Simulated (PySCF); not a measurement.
# SVWN5/def2-SVP run of [GeF3]− (SMILES [F][Ge-]([F])[F])

Aim: the vertical ionisation energy of [GeF3]− at SVWN5/def2-SVP, from 2 runs. 

The calculation is run with PySCF 2.14.0.

### 1 The structure to begin with

[GeF3]−: 4 atoms, total charge -1, spin state singlet. As SMILES, `[F][Ge-]([F])[F]`. Geometry: a GFN2-xTB relaxation, a rough one for these elements and not checked as a minimum.

Bond lengths: Ge1–F2 2.015 Å, Ge1–F3 2.020 Å, Ge1–F4 2.021 Å. Angles: F2–Ge1–F3 101.7°, F2–Ge1–F4 101.8°, F3–Ge1–F4 102.5°.

### 2 The energy at SVWN5/def2-SVP

Input file run.py:

```python
from pyscf import gto, dft

molecule = gto.M(
    atom='Ge -0.007690 0.004630 0.667770; F 1.806220 -0.034700 -0.209550; F -0.868040 1.590930 -0.240550; F -0.930480 -1.560860 -0.217670',
    charge=-1,
    spin=0,
    basis='def2-svp',
    max_memory=1860,
    verbose=4,
)

mf = dft.RKS(molecule)
mf.xc = 'svwn'
mf.conv_tol = 1e-10
mf.grids.level = 5
mf.kernel()
if not mf.converged:
    mf = mf.newton().run(mf.mo_coeff, mf.mo_occ)

etot = mf.e_tot
print(f'total energy: {etot:.8f} hartree')
```

The run is started by

```sh
OMP_NUM_THREADS=1 python run.py
```

Standard output:

```text
PySCF version 2.14.0

[INPUT] num. atoms = 4
[INPUT] num. electrons = 60
[INPUT] charge = -1
[INPUT] spin (= nelec alpha-beta = 2S) = 0
[INPUT] symmetry False subgroup None
[INPUT] Mole.unit = angstrom
[INPUT] Symbol           X                Y                Z      unit          X                Y                Z       unit  Magmom
[INPUT]  1 Ge    -0.007690000000   0.004630000000   0.667770000000 AA   -0.014531993898   0.008749431957   1.261902414201 Bohr   0.0
[INPUT]  2 F      1.806220000000  -0.034700000000  -0.209550000000 AA    3.413261120712  -0.065573496522  -0.395992109403 Bohr   0.0
[INPUT]  3 F     -0.868040000000   1.590930000000  -0.240550000000 AA   -1.640357865167   3.006421983354  -0.454573619264 Bohr   0.0
[INPUT]  4 F     -0.930480000000  -1.560860000000  -0.217670000000 AA   -1.758352364385  -2.949597918789  -0.411336685534 Bohr   0.0

[... 66 lines left out ...]
converged SCF energy = -2371.13583393145
total energy: -2371.13583393 hartree
```

Wall time 6.9 s (1 thread of Arm Neoverse V1, shared host); peak memory 0.25 GiB.

### 3 Doublet neutral GeF3 at the same level

Input file run.py:

```python
from pyscf import gto, dft

molecule = gto.Mole()
molecule.atom = '''
Ge    -0.014532     0.008749     1.261902
F      3.413261    -0.065573    -0.395992
F     -1.640358     3.006422    -0.454574
F     -1.758352    -2.949598    -0.411337
'''
molecule.max_memory = 1860
molecule.spin = 1
molecule.verbose = 4
molecule.basis = 'def2-svp'
molecule.unit = 'bohr'
molecule.charge = 0
molecule.build()

ks = dft.UKS(molecule, xc='svwn')
ks.conv_tol = 1e-10
ks.grids.level = 5
ks.kernel()
if not ks.converged:
    ks = ks.newton().run(ks.mo_coeff, ks.mo_occ)

e_final = ks.e_tot
print('E = %.10f Eh' % e_final)
```

The run is started by

```sh
OMP_NUM_THREADS=1 python run.py
```

Standard output:

```text
PySCF version 2.14.0

[INPUT] num. atoms = 4
[INPUT] num. electrons = 59
[INPUT] charge = 0
[INPUT] spin (= nelec alpha-beta = 2S) = 1
[INPUT] symmetry False subgroup None
[INPUT] Mole.unit = bohr
[INPUT] Symbol           X                Y                Z      unit          X                Y                Z       unit  Magmom
[INPUT]  1 Ge    -0.007690003229   0.004629771418   0.667769780814 AA   -0.014532000000   0.008749000000   1.261902000000 Bohr   0.0
[INPUT]  2 F      1.806219936122  -0.034699737252  -0.209549942107 AA    3.413261000000  -0.065573000000  -0.395992000000 Bohr   0.0
[INPUT]  3 F     -0.868040071350   1.590930008809  -0.240550201477 AA   -1.640358000000   3.006422000000  -0.454574000000 Bohr   0.0
[INPUT]  4 F     -0.930479807176  -1.560860042975  -0.217670166408 AA   -1.758352000000  -2.949598000000  -0.411337000000 Bohr   0.0

[... 100 lines left out ...]
converged SCF energy = -2370.98046143984  <S^2> = 0.75184244  2S+1 = 2.0018416
E = -2370.9804614398 Eh
```

Run time: 14 s. Hardware: 1 thread of Arm Neoverse V1, shared host; peak memory 0.25 GiB.

### 4 Summary of results

Level: SVWN5/def2-SVP.

| quantity | value |
| --- | --- |
| singlet [GeF3]−: total energy | -2371.13583 Eh |
| singlet [GeF3]−: HOMO energy | -0.65 eV |
| singlet [GeF3]−: LUMO energy | 4.49 eV |
| singlet [GeF3]−: HOMO–LUMO gap (to an unbound level, set by the basis) | 5.14 eV |
| doublet neutral GeF3: total energy | -2370.98046 Eh |
| doublet neutral GeF3: dipole moment | 3.16 D |
| doublet neutral GeF3: HOMO energy (highest over α and β) | -8.58 eV |
| doublet neutral GeF3: LUMO energy (lowest over α and β) | -7.83 eV |
| doublet neutral GeF3: ⟨S²⟩ | 0.752 |
| vertical detachment energy (to the doublet neutral) | 4.228 eV |

**Reading.** The vertical ionisation energy comes to 4.23 eV (97 kcal/mol). The negative HOMO energy of the first species, 0.65 eV, lies 3.58 eV below that difference. Mulliken charges (singlet [GeF3]−) run from -0.47 on F4 to +0.41 on Ge1. Mulliken charges (doublet neutral GeF3) run from -0.29 on F2 to +0.88 on Ge1; they depend strongly on the basis.
